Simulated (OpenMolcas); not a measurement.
# Ag⁵⁺ among point charges: CASSCF and CASPT2 levels and susceptibility, part 2 of 2

How does a field of 6 point charges split the states of Ag⁵⁺, and what χT follows?

OpenMolcas 26.06; ANO-RCC-VDZP, DKH2, active space 6 electrons in 5 orbitals (4d), orbitals: per spin and parity. Surroundings: 6 point charges of -1.7 e arranged as an octahedron (Oh), 2.03 Å from the ion. Earlier steps stand in the parts before.

## Step 7: CASPT2: IPEA 0.25, imaginary shift 0.1 (closed shells correlated: 4s 4p)

a.inp

```
>>> COPY JOB001 $Project.JobIph
&CASPT2
Multistate=5 1 2 3 4 5
NoMult
Frozen=8 6
IPEA=0.25
Imaginary=0.1
MaxIter=60
WThr=0.0 0.3 0.05
PrWF=0.5
NoMix
>>> COPY JOB002 $Project.JobIph
&CASPT2
Multistate=45 1 2 3 4 5 6 7 8 9 10 11 12 13 14 15 16 17 18 19 20 21 22
23 24 25 26 27 28 29 30 31 32 33 34 35 36 37 38 39 40 41 42 43 44 45
NoMult
Frozen=8 6
IPEA=0.25
Imaginary=0.1
MaxIter=60
WThr=0.0 0.3 0.05
PrWF=0.5
NoMix
>>> COPY JOB003 $Project.JobIph
&CASPT2
Multistate=50 1 2 3 4 5 6 7 8 9 10 11 12 13 14 15 16 17 18 19 20 21 22
23 24 25 26 27 28 29 30 31 32 33 34 35 36 37 38 39 40 41 42 43 44 45 46
47 48 49 50
NoMult
Frozen=8 6
IPEA=0.25
Imaginary=0.1
MaxIter=60
WThr=0.0 0.3 0.05
PrWF=0.5
NoMix
```

Output:

```text
Orbital specifications:
      -----------------------

      Symmetry species                           1   2
                                                ag  au
      Frozen orbitals                            8   6
      Inactive orbitals                          1   3
      Active orbitals                            5   0
      Secondary orbitals                         7  13
      Deleted orbitals                           0   0
      Number of basis functions                 21  22
Type of calculation                        SS-CASPT2
      Fock operator                              state-specific
      IPEA shift                                 0.25
      Real shift                                 0.00
      Imaginary shift                            0.10
      The input orbitals will be transformed to quasi-canonical
Reference energy:       -5318.7643997978
      E2 (Non-variational):      -0.2111621658
      Shift correction:          -0.0000611616
      E2 (Variational):          -0.2112233275
      Total energy:           -5318.9756231252
      Residual norm:              0.0000000347
      Reference weight:           0.96630
      Contributions to the CASPT2 correlation energy
      Active & Virtual Only:         -0.0591869556
      One Inactive Excited:          -0.1048219909
      Two Inactive Excited:          -0.0471532193
Reference energy:       -5318.7643997978
      E2 (Non-variational):      -0.2111584785
      Shift correction:          -0.0000610885
      E2 (Variational):          -0.2112195671
      Total energy:           -5318.9756193649
      Residual norm:              0.0000000325
      Reference weight:           0.96630
      Contributions to the CASPT2 correlation energy
      Active & Virtual Only:         -0.0591829785
      One Inactive Excited:          -0.1048221754
      Two Inactive Excited:          -0.0471533247
::    CASPT2 Root  1     Total energy:  -5318.97562313
::    CASPT2 Root  2     Total energy:  -5318.97561936
::    CASPT2 Root  3     Total energy:  -5318.97562340
::    CASPT2 Root  4     Total energy:  -5318.95724405
::    CASPT2 Root  5     Total energy:  -5318.95724610
Orbital specifications:
      -----------------------

      Symmetry species                           1   2
                                                ag  au
      Frozen orbitals                            8   6
      Inactive orbitals                          1   3
      Active orbitals                            5   0
      Secondary orbitals                         7  13
      Deleted orbitals                           0   0
      Number of basis functions                 21  22
Type of calculation                        SS-CASPT2
      Fock operator                              state-specific
      IPEA shift                                 0.25
      Real shift                                 0.00
      Imaginary shift                            0.10
      The input orbitals will be transformed to quasi-canonical
Reference energy:       -5318.6684493416
      E2 (Non-variational):      -0.2149530516
      Shift correction:          -0.0000609872
      E2 (Variational):          -0.2150140387
      Total energy:           -5318.8834633803
      Residual norm:              0.0000004996
      Reference weight:           0.96597
      Contributions to the CASPT2 correlation energy
      Active & Virtual Only:         -0.0585785855
      One Inactive Excited:          -0.1104325003
      Two Inactive Excited:          -0.0459419658
Reference energy:       -5318.6684493416
      E2 (Non-variational):      -0.2155627519
      Shift correction:          -0.0000615538
      E2 (Variational):          -0.2156243057
      Total energy:           -5318.8840736473
      Residual norm:              0.0000004906
      Reference weight:           0.96577
      Contributions to the CASPT2 correlation energy
      Active & Virtual Only:         -0.0587439456
      One Inactive Excited:          -0.1107759847
      Two Inactive Excited:          -0.0460428216
::    CASPT2 Root  1     Total energy:  -5318.88346338
::    CASPT2 Root  2     Total energy:  -5318.88407365
::    CASPT2 Root  3     Total energy:  -5318.88366759
::    CASPT2 Root  4     Total energy:  -5318.87604238
::    CASPT2 Root  5     Total energy:  -5318.87655745
::    CASPT2 Root  6     Total energy:  -5318.87615818
::    CASPT2 Root  7     Total energy:  -5318.87223064
::    CASPT2 Root  8     Total energy:  -5318.87214089
::    CASPT2 Root  9     Total energy:  -5318.87247051
::    CASPT2 Root 10     Total energy:  -5318.86425353
::    CASPT2 Root 11     Total energy:  -5318.86394376
::    CASPT2 Root 12     Total energy:  -5318.86646149
::    CASPT2 Root 13     Total energy:  -5318.86637727
::    CASPT2 Root 14     Total energy:  -5318.86639194
::    CASPT2 Root 15     Total energy:  -5318.86088214
::    CASPT2 Root 16     Total energy:  -5318.86086634
::    CASPT2 Root 17     Total energy:  -5318.86085725
::    CASPT2 Root 18     Total energy:  -5318.85117667
::    CASPT2 Root 19     Total energy:  -5318.85129218
::    CASPT2 Root 20     Total energy:  -5318.85108330
::    CASPT2 Root 21     Total energy:  -5318.85464453
::    CASPT2 Root 22     Total energy:  -5318.85256600
::    CASPT2 Root 23     Total energy:  -5318.85242777
::    CASPT2 Root 24     Total energy:  -5318.85240504
::    CASPT2 Root 25     Total energy:  -5318.84400971
::    CASPT2 Root 26     Total energy:  -5318.84405723
::    CASPT2 Root 27     Total energy:  -5318.83657610
::    CASPT2 Root 28     Total energy:  -5318.83263981
::    CASPT2 Root 29     Total energy:  -5318.83266952
::    CASPT2 Root 30     Total energy:  -5318.83267375
Orbital specifications:
      -----------------------

      Symmetry species                           1   2
                                                ag  au
      Frozen orbitals                            8   6
      Inactive orbitals                          1   3
      Active orbitals                            5   0
      Secondary orbitals                         7  13
      Deleted orbitals                           0   0
      Number of basis functions                 21  22
Type of calculation                        SS-CASPT2
      Fock operator                              state-specific
      IPEA shift                                 0.25
      Real shift                                 0.00
      Imaginary shift                            0.10
      The input orbitals will be transformed to quasi-canonical
Reference energy:       -5318.6304096157
      E2 (Non-variational):      -0.2122291507
      Shift correction:          -0.0000572715
      E2 (Variational):          -0.2122864222
      Total energy:           -5318.8426960379
      Residual norm:              0.0000001734
      Reference weight:           0.96717
      Contributions to the CASPT2 correlation energy
      Active & Virtual Only:         -0.0577001141
      One Inactive Excited:          -0.1083712215
      Two Inactive Excited:          -0.0461578151
Reference energy:       -5318.6197817213
      E2 (Non-variational):      -0.2158704111
      Shift correction:          -0.0000617180
      E2 (Variational):          -0.2159321292
      Total energy:           -5318.8357138505
      Residual norm:              0.0000003221
      Reference weight:           0.96571
      Contributions to the CASPT2 correlation energy
      Active & Virtual Only:         -0.0577004748
      One Inactive Excited:          -0.1143650259
      Two Inactive Excited:          -0.0438049104
::    CASPT2 Root  1     Total energy:  -5318.84269604
::    CASPT2 Root  2     Total energy:  -5318.83571385
::    CASPT2 Root  3     Total energy:  -5318.83519754
::    CASPT2 Root  4     Total energy:  -5318.83498489
::    CASPT2 Root  5     Total energy:  -5318.82516247
::    CASPT2 Root  6     Total energy:  -5318.82518933
::    CASPT2 Root  7     Total energy:  -5318.82511581
::    CASPT2 Root  8     Total energy:  -5318.81891159
::    CASPT2 Root  9     Total energy:  -5318.81891022
::    CASPT2 Root 10     Total energy:  -5318.81751826
::    CASPT2 Root 11     Total energy:  -5318.81175341
::    CASPT2 Root 12     Total energy:  -5318.81174475
::    CASPT2 Root 13     Total energy:  -5318.81224736
::    CASPT2 Root 14     Total energy:  -5318.81224849
::    CASPT2 Root 15     Total energy:  -5318.81250569
::    CASPT2 Root 16     Total energy:  -5318.81247106
::    CASPT2 Root 17     Total energy:  -5318.81281411
::    CASPT2 Root 18     Total energy:  -5318.80313580
::    CASPT2 Root 19     Total energy:  -5318.80290954
::    CASPT2 Root 20     Total energy:  -5318.79882150
::    CASPT2 Root 21     Total energy:  -5318.79878797
::    CASPT2 Root 22     Total energy:  -5318.79875832
::    CASPT2 Root 23     Total energy:  -5318.79745626
::    CASPT2 Root 24     Total energy:  -5318.79746057
::    CASPT2 Root 25     Total energy:  -5318.79741824
::    CASPT2 Root 26     Total energy:  -5318.78642915
::    CASPT2 Root 27     Total energy:  -5318.77917996
::    CASPT2 Root 28     Total energy:  -5318.77916219
::    CASPT2 Root 29     Total energy:  -5318.76043878
::    CASPT2 Root 30     Total energy:  -5318.75561339
```

Time for this run: 9.7 s (1 thread, shared host).

SS-CASPT2: lowest energy less the reference's lowest, -0.2112 hartree; reference weights 0.958 to 0.967.

Spin-free states, with their symmetry labels:

```tsv
state	degeneracy	E (cm-1)	free-ion L (%)
5T2	3	0	D (100)
5E	2	4033	D (100)
3T1	3	20167	H (74)
3T2	3	21809	H (87)
3T1	3	22681	H (68)
3T1	3	23969	P (66)
3E	2	24477	H (91)
3T2	3	25185	G (62)
3A2	1	26551	F (100)
3T2	3	27030	F (61)
3T1	3	27311	F (43)
3E	2	28880	G (90)
1A1	1	29174	I (55)
3A1	1	30517	G (100)
1T1	3	30797	I (73)
3T1	3	31376	G (59)
1T2	3	33023	I (97)
3T2	3	34074	D (97)
1E	2	34394	G (58)
1A1	1	34700	G (46)
1T1	3	35780	G (72)
1T2	3	35893	I (85)
1A2	1	35965	I (99)
3E	2	36305	D (97)
```

With spin-orbit coupling:

```tsv
E (cm-1)	Degeneracy	Label	2S+1
0	3	T2	5
540	2	E	5
740	3	T1	5
1180	1	A1	5
2700	3	T1	5
3100	3	T2	5
6340	1	A2	5
6540	3	T2	5
6700	2	E	5
7180	3	T1	5
7500	1	A1	5
20120	1	A1	3
20550	2	E	3
21060	3	T2	3
21480	3	T1	3
22800	3	T1	3
22840	2	E	3
23070	1	A2	3
23180	3	T2	3
23480	2	E	3
24060	3	T2	3
24190	3	T2	3
24310	3	T1	3
24830	1	A1	3
```

Powder χT (cm³ K/mol): 3.53 at 2 K, 3.55 at 5 K, 3.57 at 10 K, 3.61 at 20 K, 3.74 at 50 K, 3.95 at 100 K, 4.15 at 150 K, 4.33 at 200 K, 4.49 at 250 K, 4.62 at 300 K.

## Step 8: The methods side by side

A. CASSCF
B. SS-CASPT2, IPEA 0.25, imaginary shift 0.1 (closed shells correlated: 4s 4p)

```tsv
method	ground state	first state of that spin (cm-1)	first gap with spin-orbit (cm-1)	χT at 300 K
A	5T2	5E 3851	518.7	4.66
B	5T2	5E 4033	536.4	4.62
```

## Step 9: Results

What follows sums up all 2 parts.

| quantity | value |
| --- | --- |
| method | SS-CASPT2, IPEA 0.25, imaginary shift 0.1 (closed shells correlated: 4s 4p) |
| spin-free ground state | 5T2, 3-fold in its orbital part |
| first state of the same spin within the active space | 5E at 4030 cm⁻¹ |
| lowest level | 3-fold T2 |
| next level | 536.4 cm⁻¹ |
| χT at 300 K | 4.62 cm³ K/mol |
| effective moment at 300 K | 6.08 μB |

Cost by method:

```tsv
method	time of its own steps	time with the reference
A. CASSCF	48 s	48 s
B. SS-CASPT2, IPEA 0.25, imaginary shift 0.1, +4s 4p	9.7 s	58 s
```

Times are of one thread on a shared host.

What this shows: The spin-free ground state (5T2) comes to 100 % from free-ion D terms and keeps the highest spin of the shell. χT at 300 K is 4.62, against 3.01 cm³ K/mol for the spin alone, so orbital moment adds to it. An active space of the d shell alone favours high spin; real ions in strong fields can be low spin. CASPT2 does not keep the components of a term degenerate, and the means are used. The field of point charges can differ much from that of real complexes. With metal d orbitals alone active, the gaps between spin states are rough; where two lie within a few thousand cm-1, their order is open. This is an electrostatic model: the charges have no orbitals.

Run times: of two timed runs behind this, the shorter needed 9.7 s of wall time and the longer 48 s, on one thread (processor not recorded).
